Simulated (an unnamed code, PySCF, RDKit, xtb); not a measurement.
**Which structure has the formula CH3B2ClF+?**

Only the formula CH3B2ClF+ is given (charge +1). Aim: find the structure of lowest free energy at 298.15 K, then its properties.

The funnel: GFN2-xTB relaxations, single points with a density functional, relaxations at B3LYP/6-31G*, harmonic vibrations, and a last energy at a higher level. All values are calculated.

7 further runs of the same task are left out: 7 set aside as unsound or not needed.

## (1) Possible bonding patterns

All bonding patterns within simple valence rules are listed by program: one Lewis structure each, at most two rings and one unusual centre or charged pair. O–O, O–halogen and N–halogen bonds and N–N–N chains are not drawn. That gives 50 candidates.

c047 FB[CH+]BCl; c051 [CH2+]B(Cl)BF; c055 BB[C+](F)Cl; c110 CB(Cl)[B+]F; c136 FBC[B+]Cl; c137 [BH+]CB(F)Cl; c148 FB[B+]CCl; c228 B[C@H](F)[B+]Cl; c232 F[CH+][BH2-][B+]Cl; c257 [BH3-][C+](Cl)[B+]F; c288 BB(Cl)[CH+]F; c309 [CH2+]B(F)BCl; c354 [BH3-][B+][C+](F)Cl; c358 F[BH2-][B+][CH+]Cl; c363 B[C+](Cl)BF; c391 [BH+][B@H-](F)[CH+]Cl; c431 [BH+]B(Cl)CF; c438 [BH+][B@H-](Cl)[CH+]F; c441 [BH+][C@H](Cl)BF; c447 F[B+]CBCl; c449 FC[B+]BCl; c453 [BH+][B@-]([CH2+])(F)Cl; c491 [BH+][C@H](F)BCl; c507 F[BH2-][CH+][B+]Cl; c517 F[B+][CH+][BH2-]Cl; c537 FBB[CH+]Cl; c575 BB(F)[CH+]Cl; c588 F[B+][BH2-][CH+]Cl; c608 F[CH+]BBCl; c655 [BH+][C+](F)[BH2-]Cl; c672 [BH+]B[C@H](F)Cl; c679 B[C@H](Cl)[B+]F; c683 [BH3-][C+](F)[B+]Cl; c686 B[B+][C@H](F)Cl; c710 [BH+]B(F)CCl; c733 [CH2+][B+][B@H-](F)Cl; c766 C[B+]B(F)Cl; c795 [BH+][BH2-][C+](F)Cl; c836 B[CH+]B(F)Cl; c837 [BH+][C+](Cl)[BH2-]F; and 10 more.

Candidates are built by distance geometry, with a force field where one applies, in up to four conformers (letters a to d). 10 starts with atoms placed at random are added, to find patterns that the rules miss.

## (2) Cheap relaxation of all starts

All 94 starts are relaxed the same way. One of them, c608b (enumerated, embedded by distance geometry and UFF), in full:

File start.xyz:

```xyz
8
c608b
C     -2.354880     1.752052     0.850329
B     -0.866845     1.390824     1.091280
B      0.222280     1.458990    -0.213541
Cl     2.059350     1.047551     0.073074
F     -2.843486     2.098987    -0.381367
H     -3.016734     1.751662     1.642929
H     -0.460390     1.133071     2.087968
H     -0.132408     1.730300    -1.294229
```

Launch:

```sh
$ xtb start.xyz --gfn 2 --opt --chrg 1
```

Log, shortened:

```text
* xtb version 6.7.1
[...]
          :  # basis functions                  29          :
[...]
          :  # electrons                        26          :
[...]
          :  Hamiltonian                  GFN2-xTB          :
[...]
          :  net charge                          1          :
          :  unpaired electrons                  0          :
[...]
   *** convergence criteria satisfied after 30 iterations ***
[...]
   *** GEOMETRY OPTIMIZATION CONVERGED AFTER 31 ITERATIONS ***
[...]
   *** convergence criteria satisfied after 3 iterations ***
[...]
         ::                     SUMMARY                     ::
         :::::::::::::::::::::::::::::::::::::::::::::::::::::
         :: total energy             -14.904795224478 Eh    ::
         :: gradient norm              0.000223646813 Eh/a0 ::
         :: HOMO-LUMO gap              1.871271735047 eV    ::
         ::.................................................::
         :: SCC energy               -15.009439370122 Eh    ::
         :: -> isotropic ES            0.135889148624 Eh    ::
         :: -> anisotropic ES         -0.010283585585 Eh    ::
         :: -> anisotropic XC         -0.003500853714 Eh    ::
         :: -> dispersion             -0.003039991586 Eh    ::
         :: repulsion energy           0.104644145645 Eh    ::
         :: add. restraining           0.000000000000 Eh    ::
         :: total charge               1.000000000000 e     ::
         :::::::::::::::::::::::::::::::::::::::::::::::::::::
[...]
        13        2.0000           -0.6108633             -16.6224 (HOMO)
        14                         -0.5420954             -14.7512 (LUMO)
[...]
          | TOTAL ENERGY              -14.904795224478 Eh   |
          | GRADIENT NORM               0.000223646813 Eh/α |
          | HOMO-LUMO GAP               1.871271735047 eV   |
           -------------------------------------------------
[...]
```

## (3) Distinct minima at GFN2-xTB

94 of the 94 relaxations converged; 34 ended on a minimum already found. 60 distinct structures remain, the lowest 22 here:

| label | start | SMILES after | spin | energy (kcal/mol) | note |
| --- | --- | --- | --- | --- | --- |
| c136a | drawn | FBC[B+]Cl | singlet | 0.0 |  |
| c136b | drawn | FBC[B+]Cl | singlet | 0.0 |  |
| c850a | drawn | [F][B]1[CH2][BH][Cl]1 ‡ | singlet | 7.7 | bonds changed |
| c309a | drawn | F[B+]CBCl | singlet | 15.7 | bonds changed |
| c447b | drawn | F[B+]CBCl | singlet | 16.7 |  |
| c447a | drawn | F[B+]CBCl | singlet | 17.1 |  |
| c877a | drawn | CB(F)[B+]Cl | singlet | 18.7 | bonds changed |
| c922a | drawn | CB(F)[B+]Cl | singlet | 19.1 |  |
| c766a | drawn | CB1[Cl+]B1F | singlet | 21.2 | bonds changed |
| c517b | drawn | [F][B][CH][BH][ClH] ‡ | singlet | 27.9 | bonds changed |
| c864b | drawn | [BH+]CB(F)Cl | singlet | 28.5 | bonds changed |
| c733b | drawn | [CH2][B][Cl][BH][F] ‡ | singlet | 29.3 | bonds changed |
| c110a | drawn | CB(Cl)[B+]F | singlet | 31.2 |  |
| c441b | drawn and random | [F][BH][CH]1[BH][Cl]1 ‡ | singlet | 32.9 | bonds changed |
| c517a | drawn | [F][B][CH][B][Cl].[H][H] ‡ | singlet | 39.5 | loosely bound |
| c507a | drawn | [F][B][CH][B][Cl].[H][H] ‡ | singlet | 40.7 | loosely bound |
| c710b | drawn | FB1B[Cl+]C1 | singlet | 41.1 | bonds changed |
| c148b | drawn and random | FBB1C[Cl+]1 | singlet | 41.6 | bonds changed |
| c674 | random | FB1BC[Cl+]1 | singlet | 41.9 |  |
| c836a | drawn | [BH2][CH]1[Cl][B]1[F] ‡ | singlet | 43.6 | bonds changed |
| c391b | drawn | [F][B][CH]1[BH2][Cl]1 ‡ | singlet | 44.5 | bonds changed |
| c985a | drawn | FCB[B+]Cl | singlet | 50.7 |  |

‡ marks the bonded skeleton alone, with all bonds drawn single: no Lewis structure was assigned that passes a check against the bond lengths.

## (4) Screening with a density functional

A choice of the minima (the low ones first, few conformers of a pattern, up to a cap) and the lowest that fell apart get a single point at r2SCAN-D4/def2-SVP on the tight-binding geometry, and one at HF/STO-3G for comparison. The lowest singlets are also tried as triplets at the same geometry (label ending in t). The first, c136a:

File input.yaml:

```yaml
crystal:
  periodic: [false, false, false]
  atoms:
    - {symbol: C, position_ang: [-1.635921, -0.025859, -0.318627]}
    - {symbol: B, position_ang: [-2.771226, -0.063851, 0.860406]}
    - {symbol: B, position_ang: [-0.367263, 0.674383, 0.009063]}
    - {symbol: Cl, position_ang: [0.905209, 1.449970, 0.439377]}
    - {symbol: F, position_ang: [-2.370772, -0.020061, 2.085526]}
    - {symbol: H, position_ang: [-3.906243, -0.175580, 0.613888]}
    - {symbol: H, position_ang: [-1.476027, -1.093900, -0.518692]}
    - {symbol: H, position_ang: [-2.103958, 0.365146, -1.227157]}
basis:
  gaussian:
    orbitals: def2-SVP
total_charge: 1
hamiltonian:
  xc: r2scan
  dispersion: d4
scf:
  lower_state_search: "off"
output: {orbitals: {seedname: orbitals}}
```

Launch:

```sh
$ dft run input.yaml --threads 1 --pin off --max-ram 2610MiB --events-out events.jsonl --progress --plain --runs-dir runs
```

Log, shortened:

```text
Warning: RAYON_NUM_THREADS=1 ignored (pool sized by the plan → 1); use --threads N
Functional definition: r2SCAN
  name "r2SCAN"
[...]
983 factors; their error is unknown
[...]
mean field -17660.40655020 eV, -649.0079700663 hartree, gradient 2.7e-6 eV, S^2 0.000000; 0 other end points of the search recorded, 0 dependent functions left out
reference -17660.40655884 eV, -649.0079703837 hartree; 22, 22 occupied and 67, 67 virtual orbitals, 983 factors
Total energy: -17660.44013557 eV, -649.0092043059 hartree
Checks for a lower state left out: stability, starts, cluster_reference, orbital_swaps, neighbouring_geometries, increment
```

Run time: 7.5 s. Hardware: 1 thread of AMD EPYC (Zen 3), shared host.

Relative energies in kcal/mol, each column from its lowest structure that stays in one piece:

| label | SMILES | spin | GFN2-xTB | HF/STO-3G | r2SCAN-D4/def2-SVP |
| --- | --- | --- | --- | --- | --- |
| c136a | FBC[B+]Cl | singlet | 0.0 | 18.2 | 0.0 |
| c136b | FBC[B+]Cl | singlet | 0.0 | 18.1 | 0.1 |
| c850a | [F][B]1[CH2][BH][Cl]1 ‡ | singlet | 7.7 | 0.0 | 2.8 |
| c309a | F[B+]CBCl | singlet | 15.7 | 3.0 | 5.3 |
| c447b | F[B+]CBCl | singlet | 16.7 | 2.7 | 5.6 |
| c864b | [BH+]CB(F)Cl | singlet | 28.5 | 21.2 | 10.1 |
| c877a | CB(F)[B+]Cl | singlet | 18.7 | 34.8 | 18.1 |
| c922a | CB(F)[B+]Cl | singlet | 19.1 | 34.2 | 18.2 |
| c766a | CB1[Cl+]B1F | singlet | 21.2 | 28.0 | 19.6 |
| c517b | [F][B][CH][BH][ClH] ‡ | singlet | 27.9 | 65.3 | 36.9 |
| c203 | F.[BH+]C=BCl | singlet | 57.6 | 114.3 | 60.0 |
| c733b | [CH2][B][Cl][BH][F] ‡ | singlet | 29.3 | 89.9 | 67.7 |
| c136at | FBC[B+]Cl | triplet | – | – | 125.4 |
| c850at | [F][B]1[CH2][BH][Cl]1 ‡ | triplet | – | – | 125.5 |

‡ marks the bonded skeleton alone, with all bonds drawn single: no Lewis structure was assigned that passes a check against the bond lengths.

Measured from c136a, GFN2-xTB misplaces c733b by 38 kcal/mol against r2SCAN-D4/def2-SVP, so minima dropped on its energies alone could hide the lowest isomer.

## (5) A second chance for lost patterns

Some ordinary bonding patterns rearranged or fell apart under GFN2-xTB. Their starts are relaxed at r2SCAN-D4/def2-SVP instead (label ending in r). The first, c431ar:

File input.yaml:

```yaml
crystal:
  periodic: [false, false, false]
  atoms:
    - {symbol: C, position_ang: [-0.469330, 0.603909, -0.728217]}
    - {symbol: B, position_ang: [1.069460, 1.039642, 1.640306]}
    - {symbol: B, position_ang: [-0.685976, 0.345807, 0.859995]}
    - {symbol: Cl, position_ang: [-2.059095, 1.220819, 1.716575]}
    - {symbol: F, position_ang: [0.561039, -0.130779, -1.177123]}
    - {symbol: H, position_ang: [1.207178, 1.969005, 1.603413]}
    - {symbol: H, position_ang: [-0.289868, 1.723921, -0.906522]}
    - {symbol: H, position_ang: [-1.395056, 0.308662, -1.286675]}
basis:
  gaussian:
    orbitals: def2-SVP
total_charge: 1
hamiltonian:
  xc: {name: r2SCAN}
  dispersion: d4
scf:
  lower_state_search: off
relax:
  f_tol: 0.01
output:
  orbitals: {seedname: orbitals}
```

Launch:

```sh
$ dft run input.yaml --threads 1 --pin off --max-ram 2610MiB --events-out events.jsonl --progress --plain --runs-dir runs
```

Log, shortened:

```text
Warning: RAYON_NUM_THREADS=1 ignored (pool sized by the plan → 1); use --threads N
[...]
Functional definition: r2SCAN
  name "r2SCAN"
[...]
983 factors; their error is unknown
[...]
mean field -17652.88488001 eV, -648.7315537852 hartree, gradient 6.2e-6 eV, S^2 0.000000; 0 other end points of the search recorded, 0 dependent functions left out
[...]
reference -17652.88488905 eV, -648.7315541174 hartree; 22, 22 occupied and 67, 67 virtual orbitals, 983 factors
[...]
Atom 4 at     0.962609     0.722285    -0.391896 Å, force     0.003446     0.002325    -0.000540 eV/Å
Atom 5 at     1.827027     1.109695     1.643054 Å, force    -0.000501     0.002361    -0.001819 eV/Å
Atom 6 at    -0.811851     1.500976    -1.446427 Å, force    -0.000064     0.004267    -0.000041 eV/Å
Atom 7 at    -0.870028    -0.297536    -1.074837 Å, force     0.001147    -0.002620    -0.005431 eV/Å
Dipole moment:     0.358061    -0.120240    -0.533798 e Å
Checks for a lower state left out: stability, starts, cluster_reference, orbital_swaps, neighbouring_geometries, increment
```

It took 2.2 min on 1 thread of AMD EPYC (Zen 3), shared host.

Energies at r2SCAN-D4/def2-SVP after that relaxation, from the lowest structure of the screen (which was not relaxed at this level):

| label | SMILES | spin | energy (kcal/mol) |
| --- | --- | --- | --- |
| c431ar | [CH2+]B(Cl)BF | singlet | 65.1 |

(Part 1 of 3 ends here.)
